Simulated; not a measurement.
# K2BRu2: from a guess to a relaxed structure, part 3 of 3

Aim: relax a trial structure of K2BRu2 and see where it ends.

DFT PBE, scalar-relativistic, plane waves, PAW. Earlier steps stand in the parts before.

**6. Relaxation repeated from the relaxed cell**

Input file input.yaml:

```yaml
crystal:
  lattice:
    - [-2.4154254748, 2.4154254748, 6.0195150464]
    - [2.4154254748, -2.4154254748, 6.0195150464]
    - [2.4154254748, 2.4154254748, -6.0195150464]
  atoms:
    - { symbol: K, position: [0.5, 0.0, 0.5] }
    - { symbol: K, position: [0.0, 0.5, 0.5] }
    - { symbol: B, position: [0.5, 0.5, 0.0], spin: -0.36 }
    - { symbol: Ru, position: [0.75, 0.25, 0.5], spin: 2.5 }
    - { symbol: Ru, position: [0.25, 0.75, 0.5], spin: 2.5 }
basis:
  ecutwfc: 420
kpoints:
  mp_grid: { grid: [12, 12, 12] }
hamiltonian:
  xc: pbe
scf:
  occupations: { method: gaussian, width: 0.1 }
output:
  forces: true
  stress: true
  eigenvalues: true
  populations: true
magnetization:
  spin_polarized: true
relax:
  adjacent_minimum: "off"
  f_tol: 0.01
  max_steps: 80
  cell: { stress_tol: 0.05 }
```

Run with:

```sh
> dft run input.yaml --threads 1 --pin off --max-ram 2560MiB --backend cpu --events-out ev --progress --plain --runs-dir out
```

Log:

```text
Warning: RAYON_NUM_THREADS=1 ignored (pool sized by the plan → 1); use --threads N
basis.fft_grid_basis auto: the FFT boxes are laid along the combinations [[1, 0, 1], [0, 1, 1], [0, 0, 1]] of the cell's own vectors, 4.831, 4.831 and 6.921 Å long. The dense box has 36×36×48 points. Along the cell's own vectors, as sized, it would have 48×48×48, 1.78 times as many. Of the 16 symmetry operations that the crystal satisfies within crystal.symmetry.tolerance (time reversal apart; of a slab, those that keep its plane) the dense box along the cell's own vectors carries 16, and the one as laid loses 12 of those. basis.fft_grid_basis: typed keeps the cell's own vectors: state it where this run's energies or levels are differenced outside the engine with another run's, or held beside a run that keeps those vectors.
Engine: dft, aarch64-unknown-linux-gnu
Pseudopotentials: kind: paw
Pseudopotential: K, paw, valence charge 9, recommended cutoff 420 eV (normal), K.paw
Pseudopotential: B, paw, valence charge 3, recommended cutoff 420 eV (normal), B.paw
Pseudopotential: Ru, paw, valence charge 16, recommended cutoff 420 eV (normal), Ru.paw
Functional definition: PBE
  parameter kappa = 0.804
  parameter beta = 0.06672455060314922
  exchange = pbe_x(kappa = kappa, mu = beta*pi^2/3)
  correlation = pbe_c(beta = beta)
Crystal: 5 atoms, lattice volume = 140.478 Å³
Basis set: ecut = 420 eV, 2753 PW (Γ), FFT grids on a1+a3, a2+a3, a3, exchange–correlation on 72×72×96 points (8 copies of the dense FFT grid, shifted against one another)
Bands: 36, of which v1, the nominal top of the filled ones, is band 27 counted from 1 (26 counted from 0)
Symmetry: 16 space group operations
Space group: I4/mmm (ITA 139), of the structure as read, at distance tolerance 5.2e-5 Å
Magnetic group: BNS 139.531 (UNI 1191), of the structure as read, at distance tolerance 5.2e-5 Å
k-points: 163 of 1728
Non-local potential: K, projectors of the file, l = 0: 3, l = 1: 2, l = 2: 2
Non-local potential: B, projectors of the file, l = 0: 2, l = 1: 2, l = 2: 1
Non-local potential: Ru, projectors of the file, l = 0: 3, l = 1: 2, l = 2: 2, l = 3: 1
PAW form: soft (Blöchl's): semilocal exchange-correlation on the pseudo side does not see the compensation charge
PAW one-centre angular grid: K, 110 points (default); XC on 64 Gauss nodes
PAW one-centre angular grid: B, 110 points (default); XC on 64 Gauss nodes
PAW one-centre angular grid: Ru, 590 points (default); XC on 64 Gauss nodes
Initial density: superposition of atomic densities (chi_scale 0.1, normalization cell, long waves kept (reshape's long-wave potential 0.02 eV rms))
Starting moments: Σ|m| = 5.36 μB on 3 of 5 sites
Initial wavefunctions: pseudopotential atomic-orbital guess
Functional: x = pbe(κ = 0.804, μ = 0.2195149727645171), c = pbe(β = 0.06672455060314922)
SCF iter   1: F=—  HF=-14977.226731 eV  |F-HF|=—  |Δ(HF+E_count)|=         —  Δρ=6.37e-2 (↑5.81e-2 ↓6.37e-2)  dr2=6.26e1  dr2_m=1.07e-1  M=5.236 μB ∫|m|=5.974 μB  β_m=0.30  ethr=3.10e-3  ⟨swp⟩=7.3  Hψ=52330  notcnv=0
Mixer restart at iter 1: flushing history
preconditioner: auto → Kerker (q_TF=auto, 2.319 Å⁻¹)  [metal: Δε(μ)=0.001 eV  Ē_g=3.454 eV  σ=0.100 eV  W_gap=0.00  n_scr=32 (ndim 8)  ℏωp=14.4 eV  f_vac=0.000  D(μ)=7.59/eV (n_scr^D=76)]
spin=Collinear: Kerker preconditioning applied to the charge; magnetization (m = ρ↑ − ρ↓) channel mixes plain (no charge-response kernel on spin).
SCF iter   2: F=—  HF=-14976.731687 eV  |F-HF|=—  |Δ(HF+E_count)|=   4.95e-1  Δρ=3.89e-2 (↑2.80e-2 ↓3.89e-2)  dr2=2.56e1  dr2_m=1.09e-1  M=5.184 μB ∫|m|=5.964 μB  β_m=0.49  ethr=3.10e-3  ⟨swp⟩=3.1  Hψ=26850  notcnv=0  defer=744
SCF iter   3: F=—  HF=-14973.787309 eV  |F-HF|=—  |Δ(HF+E_count)|=    2.94e0  Δρ=1.42e-2 (↑1.42e-2 ↓1.08e-2)  dr2=1.99e0  dr2_m=2.29e-2  M=4.947 μB ∫|m|=5.919 μB  β_m=0.68  ethr=3.10e-3  ⟨swp⟩=3.3  Hψ=26631  notcnv=0  defer=877
SCF iter   4: F=—  HF=-14974.085636 eV  |F-HF|=—  |Δ(HF+E_count)|=   2.98e-1  Δρ=8.34e-3 (↑5.46e-3 ↓8.34e-3)  dr2=3.63e-1  dr2_m=1.52e-2  M=4.498 μB ∫|m|=5.640 μB  β_m=0.84  ethr=3.10e-3  ⟨swp⟩=2.7  Hψ=22079  notcnv=0  defer=852
SCF iter   5: F=—  HF=-14974.338406 eV  |F-HF|=—  |Δ(HF+E_count)|=   2.53e-1  Δρ=3.28e-3 (↑2.14e-3 ↓3.28e-3)  dr2=5.58e-2  dr2_m=2.11e-3  M=4.354 μB ∫|m|=5.510 μB  β_m=0.92  ethr=6.84e-4  ⟨swp⟩=2.1  Hψ=19535  notcnv=0  defer=890
SCF iter   6: F=—  HF=-14974.355004 eV  |F-HF|=—  |Δ(HF+E_count)|=         —  Δρ=1.31e-3 (↑7.27e-4 ↓1.31e-3)  dr2=1.49e-2  dr2_m=3.25e-4  M=4.267 μB ∫|m|=5.492 μB  β_m=0.92  ethr=1.05e-4  ⟨swp⟩=2.3  Hψ=20722  notcnv=0  defer=878
Mixer restart at iter 6: flushing history
SCF iter   7: F=—  HF=-14974.356040 eV  |F-HF|=—  |Δ(HF+E_count)|=   1.04e-3  Δρ=7.87e-4 (↑6.70e-4 ↓7.87e-4)  dr2=2.31e-3  dr2_m=3.84e-4  M=4.214 μB ∫|m|=5.522 μB  β_m=0.96  ethr=2.81e-5  ⟨swp⟩=2.0  Hψ=15636  notcnv=0  defer=868
SCF iter   8: F=—  HF=-14974.356587 eV  |F-HF|=—  |Δ(HF+E_count)|=   5.47e-4  Δρ=6.57e-4 (↑6.57e-4 ↓4.38e-4)  dr2=4.24e-4  dr2_m=3.32e-4  M=4.164 μB ∫|m|=5.548 μB  β_m=0.98  ethr=4.37e-6  ⟨swp⟩=2.0  Hψ=20273  notcnv=0  defer=872
SCF iter   9: F=—  HF=-14974.356988 eV  |F-HF|=—  |Δ(HF+E_count)|=   4.01e-4  Δρ=4.41e-4 (↑4.41e-4 ↓3.56e-4)  dr2=3.59e-4  dr2_m=1.80e-4  M=4.131 μB ∫|m|=5.571 μB  β_m=0.94  ethr=8.00e-7  ⟨swp⟩=2.2  Hψ=17969  notcnv=0  defer=874
SCF iter  10: F=—  HF=-14974.357189 eV  |F-HF|=—  |Δ(HF+E_count)|=   2.01e-4  Δρ=4.24e-4 (↑6.47e-5 ↓4.24e-4)  dr2=6.19e-4  dr2_m=6.45e-5  M=4.097 μB ∫|m|=5.620 μB  β_m=0.99  ethr=6.77e-7  ⟨swp⟩=2.1  Hψ=17897  notcnv=0  defer=878
SCF iter  11: F=—  HF=-14974.357309 eV  |F-HF|=—  |Δ(HF+E_count)|=   1.20e-4  Δρ=7.24e-5 (↑4.12e-5 ↓7.24e-5)  dr2=1.31e-5  dr2_m=1.97e-6  M=4.076 μB ∫|m|=5.637 μB  β_m=1.00  ethr=6.77e-7  ⟨swp⟩=2.0  Hψ=16393  notcnv=0  defer=879
SCF iter  12: F=—  HF=-14974.357326 eV  |F-HF|=—  |Δ(HF+E_count)|=   1.73e-5  Δρ=3.46e-5 (↑2.30e-5 ↓3.46e-5)  dr2=6.78e-6  dr2_m=6.22e-7  M=4.075 μB ∫|m|=5.638 μB  β_m=1.00  ethr=2.48e-8  ⟨swp⟩=2.4  Hψ=19486  notcnv=0  defer=874
SCF iter  13: F=—  HF=-14974.357328 eV  |F-HF|=—  |Δ(HF+E_count)|=   1.45e-6  Δρ=1.76e-5 (↑1.05e-5 ↓1.76e-5)  dr2=1.02e-6  dr2_m=1.49e-7  M=4.074 μB ∫|m|=5.641 μB  β_m=1.00  ethr=1.28e-8  ⟨swp⟩=2.3  Hψ=15383  notcnv=0  defer=874
SCF iter  14: F=—  HF=-14974.357328 eV  |F-HF|=—  |Δ(HF+E_count)|=   2.90e-7  Δρ=5.14e-6 (↑4.97e-6 ↓5.14e-6)  dr2=3.56e-8  dr2_m=2.70e-8  M=4.073 μB ∫|m|=5.643 μB  β_m=1.00  ethr=1.93e-9  ⟨swp⟩=2.1  Hψ=18078  notcnv=0  defer=874
SCF iter  15: F=—  HF=-14974.357328 eV  |F-HF|=—  |Δ(HF+E_count)|=   3.23e-8  Δρ=1.28e-6 (↑9.04e-7 ↓1.28e-6)  dr2=8.97e-9  dr2_m=6.71e-10  M=4.073 μB ∫|m|=5.642 μB  β_m=1.00  ethr=6.72e-11  ⟨swp⟩=2.1  Hψ=18409  notcnv=0  defer=874
SCF iter  16: F=-14974.357328 eV  HF=-14974.357328 eV  |F-HF|=5.53e-10  |Δ(HF+E_count)|=   4.85e-9  Δρ=4.57e-7 (↑4.57e-7 ↓3.78e-7)  dr2=5.87e-10  dr2_m=1.77e-10  M=4.073 μB ∫|m|=5.642 μB  ethr=1.69e-11  ⟨swp⟩=9.5  Hψ=49749  notcnv=0
SCF 1 converged in 16 iterations: F = -14974.357328 eV  dr2 = 5.87e-10
relax step   1: F+E_penalty+E_count = -14974.35732825 eV  Δ(F+E_penalty+E_count) = +0.000e0 eV  max|allowed force component| = 1.735e-18 eV/Å  Δτ_max = 0.0000 Å  P = +0.026 GPa  Ω = 140.478 Å³  (16 SCF iters, dr2 threshold 1.00e-7 eV, accepted)
Initial density: handed on by an earlier stage of this run
Starting moments: Σ|m| = 5.36 μB on 3 of 5 sites; this step starts from the density that it was given
Initial wavefunctions: pseudopotential atomic-orbital guess (no wavefunctions were taken with the density)
iter 1 solved again at ethr=2.69e-7 eV; its pass at ethr=3.10e-3 eV (dr2=1.43e-4 eV) is discarded
SCF iter   1: F=—  HF=-14974.357329 eV  |F-HF|=—  |Δ(HF+E_count)|=         —  Δρ=7.44e-7 (↑7.44e-7 ↓7.09e-7)  dr2=5.57e-10  dr2_m=6.21e-10  M=4.073 μB ∫|m|=5.642 μB  β_m=0.65  ethr=2.69e-7  ⟨swp⟩=3.1  Hψ=81602  notcnv=0
eigensolver tolerance schedule: the retry pair's looser diagonalisation over-reported the residual by 256532.74 of it (diagonalisation noise at an unbounded share of the residual, at the tolerance the schedule requests for it); recorded, not acted on — ethr = c·dr2/N_el stays at c = 1.0e-1
preconditioner: auto → Kerker (q_TF=auto, 1.970 Å⁻¹)  [metal: Δε(μ)=0.000 eV  Ē_g=8.305 eV  σ=0.100 eV  W_gap=0.00  n_scr=14 (ndim 8)  ℏωp=18.0 eV  f_vac=0.040  D(μ)=7.41/eV (n_scr^D=76)]
spin=Collinear: Kerker preconditioning applied to the charge; magnetization (m = ρ↑ − ρ↓) channel mixes plain (no charge-response kernel on spin).
SCF iter   2: F=—  HF=-14974.357328 eV  |F-HF|=—  |Δ(HF+E_count)|=   5.32e-7  Δρ=4.62e-7 (↑4.62e-7 ↓4.39e-7)  dr2=3.18e-10  dr2_m=2.35e-10  M=4.073 μB ∫|m|=5.642 μB  β_m=0.65  ethr=1.05e-12  ⟨swp⟩=3.3  Hψ=30109  notcnv=0
SCF iter   3: F=—  HF=-14974.357328 eV  |F-HF|=—  |Δ(HF+E_count)|=  4.46e-10  Δρ=2.31e-7 (↑2.00e-7 ↓2.31e-7)  dr2=8.37e-11  dr2_m=4.94e-11  M=4.073 μB ∫|m|=5.642 μB  β_m=0.69  ethr=1.00e-12  ⟨swp⟩=2.0  Hψ=16819  notcnv=0
SCF iter   4: F=—  HF=-14974.357328 eV  |F-HF|=—  |Δ(HF+E_count)|=  1.04e-10  Δρ=1.16e-7 (↑5.17e-8 ↓1.16e-7)  dr2=7.68e-11  dr2_m=4.73e-12  M=4.073 μB ∫|m|=5.642 μB  β_m=0.80  ethr=1.00e-12  ⟨swp⟩=2.0  Hψ=14131  notcnv=0
SCF iter   5: F=-14974.357328 eV  HF=-14974.357328 eV  |F-HF|=1.09e-11  |Δ(HF+E_count)|=  1.09e-11  Δρ=5.89e-8 (↑4.12e-8 ↓5.89e-8)  dr2=1.00e-11  dr2_m=1.01e-12  M=4.073 μB ∫|m|=5.642 μB  ethr=1.00e-12  ⟨swp⟩=3.3  Hψ=37219  notcnv=0
SCF 2 converged in 5 iterations: F = -14974.357328 eV  dr2 = 1.00e-11
relax step   2: F+E_penalty+E_count = -14974.35732825 eV  Δ(F+E_penalty+E_count) = -1.080e-9 eV  max|allowed force component| = 1.908e-18 eV/Å  Δτ_max = 0.0000 Å  P = +0.026 GPa  Ω = 140.478 Å³  stress off target by 2.67e-2 GPa  SCF on the basis re-selected at this cell (its energy is not comparable with the rows above)  (5 SCF iters)
basis re-selected at this cell: Δ(F+E_penalty+E_count) = -1.080e-9 eV, ΔP = -0.000 GPa vs the last step (what re-selecting the basis moved, of the pressure what is left beyond the Pulay correction that the steps carried, after the strain that the cell walked since its last selection, with what the two solves' SCF thresholds leave and, on support functions, any second-order correction that the steps lacked; it is no measure of the basis error at this ecutwfc). This SCF's stress stands 2.67e-2 GPa from its target on what of the cell is left free (relax.cell.stress_tol is 5.00e-2 GPa) and its largest allowed force component is 1.91e-18 eV/Å (relax.f_tol is 1.00e-2 eV/Å): within both
SCF converged after 5 iterations
Magnetization: 4.0731 μB (28.5366 up, 24.4634 down)
Absolute magnetization: 5.6422 μB (∫|ρ↑−ρ↓|, with the PAW one-centre terms)
Spin contamination: 0.5905 ħ² per cell (⟨S²⟩ above its minimum at these occupations)
Per-site moments (μB) at R_I (Å): [(-0.026839523476086383, 0.9963630083550001), (-0.026839523476085994, 0.9963630083550001), (-0.32495833659896645, 0.9963630083550001), (2.2699494488580316, 1.24152497832), (2.2699494488580316, 1.24152497832)]
Free energy (F): -14974.357328 eV
Harris-Foulkes:  -14974.357328 eV  (|F-HF|=1.09e-11)
Internal energy: -14974.320259 eV  (E = F + TS)
E sigma→0 (E₀):  -14974.338794 eV
Entropy (-TS):   -0.037069 eV (-7.414 meV/atom)
Fermi energy:    6.210267 eV
--- Per-component energies (eV) ---
  E_band       = -784.746780
  E_kinetic    = 1572.824342
  E_local      = -5942.310367  (includes V_loc(G=0)·N_el)
  E_nonlocal   = 744.088366
  E_hartree    = 2091.310997
  E_xc         = -670.492298
  E_vxc        = -828.429362  (∫ρ·V_xc dr)
  E_paw        = -8570.341651  (= ΣΔE_a)
  E_vpaw       = -513.541626  (= ΣTr[D̂ρ^β])
  E_aug_tail   = -0.000356  (compensation charges beyond the density's cutoff)
  E_ewald      = -4199.399292
  E_smearing   = -0.037069  (= −TS)
  E_closure    = 0.000000  (closes the sum)
  Σ components = -14974.357328   (vs F -14974.357328, Δ=0.00e0)
--- Forces (eV/Å), atoms counted from 1 ---
  atom   1  K      0.00000000     0.00000000     0.00000000
  atom   2  K      0.00000000     0.00000000     0.00000000
  atom   3  B     -0.00000000     0.00000000    -0.00000000
  atom   4  Ru     0.00000000    -0.00000000     0.00000000
  atom   5  Ru     0.00000000    -0.00000000     0.00000000
  max |Σ_I F_I| component: 3.47e-18 eV/Å
--- Stress (GPa, compression-positive) ---
        0.026742      -0.000000       0.000000
       -0.000000       0.026742      -0.000000
        0.000000      -0.000000       0.024019
  P = ⅓ Tr σ = 0.0258 GPa (0.258 kbar)
--- Band table (eV; the first three rows and the last of 326) ---
  k-point 0 ↑: bands = ["-66.3957", "-66.3918", "-36.5037", "-36.5037", "-36.4694", "-36.4694", "-36.4031", "-36.3970", "-24.3785", "-24.2249", "-8.3648", "-8.3648", "-7.9037", "-7.7502", "-7.6970", "-7.6970", "0.4692", "3.5505", "3.8514", "4.0896", "4.3742", "4.4131", "4.4131", "5.0522", "5.0522", "5.1825", "5.3595", "6.1263", "6.5567", "8.4671", "8.4671", "8.5262", "9.0620", "9.0620", "10.3775", "10.4159"]
  k-point 1 ↑: bands = ["-66.3956", "-66.3920", "-36.5039", "-36.5012", "-36.4720", "-36.4693", "-36.4029", "-36.3972", "-24.3734", "-24.2300", "-8.3833", "-8.3187", "-7.8967", "-7.7562", "-7.7516", "-7.6903", "0.5833", "3.6451", "3.8969", "4.1360", "4.3639", "4.4279", "4.4526", "4.9369", "5.0577", "5.1684", "5.3233", "5.9872", "6.6094", "8.2292", "8.2314", "8.6908", "8.8423", "8.8952", "10.5518", "10.7023"]
  k-point 2 ↑: bands = ["-66.3952", "-66.3923", "-36.5045", "-36.4944", "-36.4788", "-36.4687", "-36.4024", "-36.3978", "-24.3594", "-24.2437", "-8.4378", "-8.1905", "-7.8911", "-7.8774", "-7.7726", "-7.6718", "0.9037", "3.8555", "4.0276", "4.3096", "4.3566", "4.4782", "4.5648", "4.6758", "5.0729", "5.1177", "5.2263", "5.6295", "6.6488", "7.6435", "7.7736", "8.5490", "8.6054", "9.0139", "10.9493", "11.0373"]
  k-point 162 ↓: bands = ["-64.8206", "-64.8165", "-34.8156", "-34.8086", "-34.7815", "-34.7815", "-34.7443", "-34.7443", "-24.4130", "-24.2602", "-8.4350", "-8.4350", "-7.9745", "-7.7408", "-7.7408", "-7.7339", "-0.0529", "3.6857", "5.2269", "5.4453", "5.7609", "5.7609", "5.9304", "6.0600", "6.7860", "6.7860", "6.9694", "7.4386", "7.5143", "7.6765", "7.6765", "7.8129", "9.9102", "10.1074", "10.7530", "10.7530"]
--- Relaxed structure (1 steps of the walk, 1 accepted, 1 SCFs on fresh bases) ---
  F+E_penalty+E_count = -14974.35732825 eV   max|allowed force component| = 1.908e-18 eV/Å   (the final SCF, on the basis selected at the relaxed cell)
  cell:  # Å, volume = 140.4782 Å³
    - [-2.4154254748, 2.4154254748, 6.0195150464]
    - [2.4154254748, -2.4154254748, 6.0195150464]
    - [2.4154254748, 2.4154254748, -6.0195150464]
  atoms:
    - { symbol: K, position: [0.5, 0.0, 0.5] }
    - { symbol: K, position: [0.0, 0.5, 0.5] }
    - { symbol: B, position: [0.5, 0.5, 0.0] }
    - { symbol: Ru, position: [0.75, 0.25, 0.5] }
    - { symbol: Ru, position: [0.25, 0.75, 0.5] }
--- Löwdin populations: 5 sites ---
  site symbol       q [e]    m [muB]
     0      K      8.2445    -0.0356
     1      K      8.2445    -0.0356
     2      B      3.9183    -0.6635
     3     Ru     16.0997     2.4513
     4     Ru     16.0997     2.4513
  spilling = 0.007418 (of n_electrons = 53.000000)
```

It took 7.6 min on 1 thread of Arm Neoverse N1, shared host; peak memory 1.2 GiB.

Relaxation path:

```
step  E - E(step 1) (eV/cell)  largest force component (eV/Å)  pressure (GPa)  volume (Å³)
   1                   0.0000                          0.0000            0.03       140.48
   2                   0.0000                          0.0000            0.03       140.48
```

Step 1 is the start. Step 2 repeats the geometry before it on a plane-wave basis chosen anew for that cell, so its energy need not be comparable with the rows above.

Lengths and angles in the start's conventional setting:

|  | before | after | change |
| --- | --- | --- | --- |
| a (Å) | 4.831 | 4.831 | 0.0 % |
| b (Å) | 4.831 | 4.831 | 0.0 % |
| c (Å) | 12.039 | 12.039 | 0.0 % |
| volume (Å³/atom) | 28.10 | 28.10 | 0.0 % |
| shortest distance (Å) | 2.415 | 2.415 | 0.0 % |
| space group (0.01 Å) | I4/mmm | I4/mmm | same |

The run keeps the 16 symmetry operations of the start, so it could not have lowered the symmetry.

Site by site:

```tsv
atom	moment in the atom's sphere (μB)	Löwdin electrons
K1	-0.03	8.24
K2	-0.03	8.24
B3	-0.32	3.92
Ru4	2.27	16.10
Ru5	2.27	16.10
```

The Löwdin counts miss 0.39 of the 53 electrons, which the atomic orbitals do not span, so they are no charges.

**7. Results**

The summary covers parts 1 to 3. Changes of volume or cell count from the first structure of part 1.

```
                              quantity                                                                       value
symmetry at the end (tolerance 0.05 Å)                                                space group I4/mmm (No. 139)
                     conventional cell  a = 4.831 Å, b = 4.831 Å, c = 12.039 Å, α = 90.00°, β = 90.00°, γ = 90.00°
                                volume                                                               28.10 Å³/atom
              energy over the elements                                                               +2.90 eV/atom
                       gap on the mesh                                                                none (metal)
                          total moment                                                                4.07 μB/cell
```

In words: The space group I4/mmm (No. 139) is kept, and the volume per atom grows by 27.2 % from the first guess. With a positive formation energy it can't be a ground state. No finished test with a distortion of lower symmetry is shown, so the end may be a saddle point. Other magnetic orders were not searched.
